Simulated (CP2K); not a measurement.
# GFN2-xTB run of CH5BO2Si (SMILES O=CBO[SiH3])

What is the vertical ionisation energy of CH5BO2Si at GFN2-xTB? 

The results are computed with CP2K 2026.2.

4 further runs of the same task are left out: 4 set aside as unsound or not needed.

**1. The molecule**

CH5BO2Si: 10 atoms, total charge 0, spin state singlet. SMILES: `O=CBO[SiH3]`. The coordinates come from a GFN2-xTB relaxation. This is one conformer, not always the lowest.

Bond lengths: O1–C2 1.212 Å, C2–B3 1.615 Å, B3–O4 1.305 Å, O4–Si5 1.655 Å, C2–H6 1.108 Å, B3–H7 1.172 Å, Si5–H8 1.458 Å, Si5–H9 1.458 Å, Si5–H10 1.468 Å. Some angles: O1–C2–B3 118.5°, C2–B3–O4 113.4°, B3–O4–Si5 134.8°, O1–C2–H6 118.9°, B3–C2–H6 122.6°, C2–B3–H7 124.3°, O4–B3–H7 122.2°, O4–Si5–H8 109.9°, O4–Si5–H9 109.5°, O4–Si5–H10 98.3°.

**2. A single-point energy at GFN2-xTB**

molecule.inp

```
&GLOBAL
    PROJECT_NAME molecule
    RUN_TYPE ENERGY
    PRINT_LEVEL MEDIUM
&END GLOBAL

&FORCE_EVAL
    METHOD QS
    &DFT
        &QS
            METHOD XTB
            EPS_DEFAULT 1.0E-10
            &XTB
                GFN_TYPE TBLITE
                &TBLITE
                    METHOD GFN2
                &END TBLITE
                CHECK_ATOMIC_CHARGES F
            &END XTB
        &END QS
        &POISSON
            PERIODIC NONE
            POISSON_SOLVER ANALYTIC
        &END POISSON
        &SCF
            SCF_GUESS ATOMIC
            EPS_SCF 1.0E-06
            MAX_SCF 150
            ADDED_MOS 4
            &DIAGONALIZATION
                ALGORITHM STANDARD
            &END DIAGONALIZATION
            &MIXING
                METHOD DIRECT_P_MIXING
                ALPHA 0.4
            &END MIXING
            &SMEAR ON
                METHOD FERMI_DIRAC
                ELECTRONIC_TEMPERATURE [K] 300
            &END SMEAR
        &END SCF
        &PRINT
            &MOMENTS
                PERIODIC F
                REFERENCE COM
                MAX_MOMENT 1
            &END MOMENTS
            &MO ON
                ENERGIES T
                OCCUPATION_NUMBERS T
                NDIGITS 6
                &EACH
                    QS_SCF 0
                &END EACH
                ADD_LAST NUMERIC
            &END MO
            &HIRSHFELD OFF
            &END HIRSHFELD
        &END PRINT
    &END DFT
    &SUBSYS
        &CELL
            ABC 19.3 20.2 20.3
            PERIODIC NONE
        &END CELL
        &COORD
            SCALED T
            O    0.43365233   0.54081337   0.45398276
            C    0.44550570   0.56181040   0.50877389
            B    0.50666166   0.52764059   0.55114089
            O    0.53817150   0.47988465   0.51992217
            Si   0.52998446   0.44542178   0.44638670
            H    0.41396477   0.60342673   0.52787833
            H    0.52206632   0.54338267   0.60474828
            H    0.54532798   0.49392277   0.39525172
            H    0.46274352   0.41289505   0.44173547
            H    0.58603523   0.39657327   0.45180049
        &END COORD
    &END SUBSYS
&END FORCE_EVAL
```

Started as:

```
$ OMP_NUM_THREADS=1 cp2k.psmp -i molecule.inp -o molecule.out
```

The log of the run:

```text
CP2K| version string:                                       CP2K version 2026.2
[...]
 GLOBAL| Method name                                                        CP2K
[...]
 GLOBAL| Run type                                                         ENERGY
[...]
                             - Atoms:                                         10
[...]
                             - Spherical basis functions:                     30
[...]
 Number of electrons:                                                         28
[...]
  *** SCF run converged in    15 steps ***
[...]
  Fermi energy:                                                -0.34017789117648
[...]
 TB_DIPOLE| Moment [Debye]          0.39567404      -0.21459028       0.27997612
 TB_DIPOLE| Derivative [a.u.]       0.00000000       0.00000000       0.00000000
[...]
 ENERGY| Total FORCE_EVAL ( QS ) energy [hartree]            -15.845797206750850
[...]
```

Wall time 0.88 s (1 thread of Intel Xeon 6975P-C (Granite Rapids), shared host); peak memory 0.19 GiB.

**3. The doublet cation at the same level**

run.inp

```
&FORCE_EVAL
  METHOD Quickstep
  &DFT
    CHARGE 1
    MULTIPLICITY 2
    UKS T
    &QS
      METHOD XTB
      EPS_DEFAULT 1.0E-10
      &XTB
        GFN_TYPE TBLITE
        &TBLITE
          METHOD GFN2
        &END TBLITE
        CHECK_ATOMIC_CHARGES F
      &END XTB
    &END QS
    &POISSON
      PERIODIC NONE
      POISSON_SOLVER ANALYTIC
    &END POISSON
    &SCF
      SCF_GUESS ATOMIC
      EPS_SCF 1.0E-06
      MAX_SCF 150
      ADDED_MOS 2
      &DIAGONALIZATION
        ALGORITHM STANDARD
      &END DIAGONALIZATION
      &MIXING
        METHOD DIRECT_P_MIXING
        ALPHA 0.4
      &END MIXING
      &SMEAR ON
        METHOD FERMI_DIRAC
        ELECTRONIC_TEMPERATURE [K] 300
      &END SMEAR
    &END SCF
    &PRINT
      &MOMENTS
        PERIODIC F
        REFERENCE COM
        MAX_MOMENT 1
      &END MOMENTS
      &MO ON
        ENERGIES T
        OCCUPATION_NUMBERS T
        NDIGITS 6
        &EACH
          QS_SCF 0
        &END EACH
        ADD_LAST NUMERIC
      &END MO
      &HIRSHFELD OFF
      &END HIRSHFELD
    &END PRINT
  &END DFT
  &SUBSYS
    &CELL
      ABC 19.3 20.2 20.3
      PERIODIC NONE
    &END CELL
    &COORD
      SCALED T
      O    0.43365233   0.54081337   0.45398276
      C    0.44550570   0.56181040   0.50877389
      B    0.50666166   0.52764059   0.55114089
      O    0.53817150   0.47988465   0.51992217
      Si   0.52998446   0.44542178   0.44638670
      H    0.41396477   0.60342673   0.52787833
      H    0.52206632   0.54338267   0.60474828
      H    0.54532798   0.49392277   0.39525172
      H    0.46274352   0.41289505   0.44173547
      H    0.58603523   0.39657327   0.45180049
    &END COORD
  &END SUBSYS
&END FORCE_EVAL

&GLOBAL
  PROJECT run
  RUN_TYPE ENERGY
  PRINT_LEVEL MEDIUM
&END GLOBAL
```

Started as:

```
$ OMP_NUM_THREADS=1 cp2k.psmp -i run.inp > run.out 2>&1
```

The log of the run:

```text
CP2K| version string:                                       CP2K version 2026.2
[...]
 GLOBAL| Method name                                                        CP2K
[...]
 GLOBAL| Run type                                                         ENERGY
[...]
                             - Atoms:                                         10
[...]
                             - Spherical basis functions:                     30
[...]
 Number of electrons:                                                         14
[...]
  *** SCF run converged in    18 steps ***
[...]
  Fermi energy:                                                -0.59808916031968
[...]
 TB_DIPOLE| Moment [Debye]          0.32198781      -0.04568197       0.40405530
 TB_DIPOLE| Derivative [a.u.]       0.00000000       0.00000000       0.00000000
[...]
 ENERGY| Total FORCE_EVAL ( QS ) energy [hartree]            -15.354996827045571
[...]
```

Wall time 0.9 s (1 thread of Intel Xeon 6975P-C (Granite Rapids), shared host); peak memory 0.19 GiB.

**4. Summary of results**

Level: GFN2-xTB.

| quantity | value |
| --- | --- |
| singlet CH5BO2Si: total energy | -15.84580 Eh |
| singlet CH5BO2Si: dipole moment (from atomic charges alone) | 0.53 D |
| singlet CH5BO2Si: HOMO energy | -10.47 eV |
| singlet CH5BO2Si: LUMO energy | -8.36 eV |
| singlet CH5BO2Si: HOMO–LUMO gap | 2.11 eV |
| doublet cation: total energy | -15.35500 Eh |
| doublet cation: HOMO energy (highest over α and β) | -16.39 eV |
| doublet cation: LUMO energy (lowest over α and β) | -16.16 eV |
| vertical ionisation energy (to the doublet cation) | 13.355 eV |

Removing an electron at fixed nuclei costs 13.36 eV (1289 kJ/mol). No empirical shift is applied, and without it xTB methods put this difference several eV too high. The dipole (singlet CH5BO2Si) comes from point charges on the atoms alone, without atomic dipoles, so it is partial.
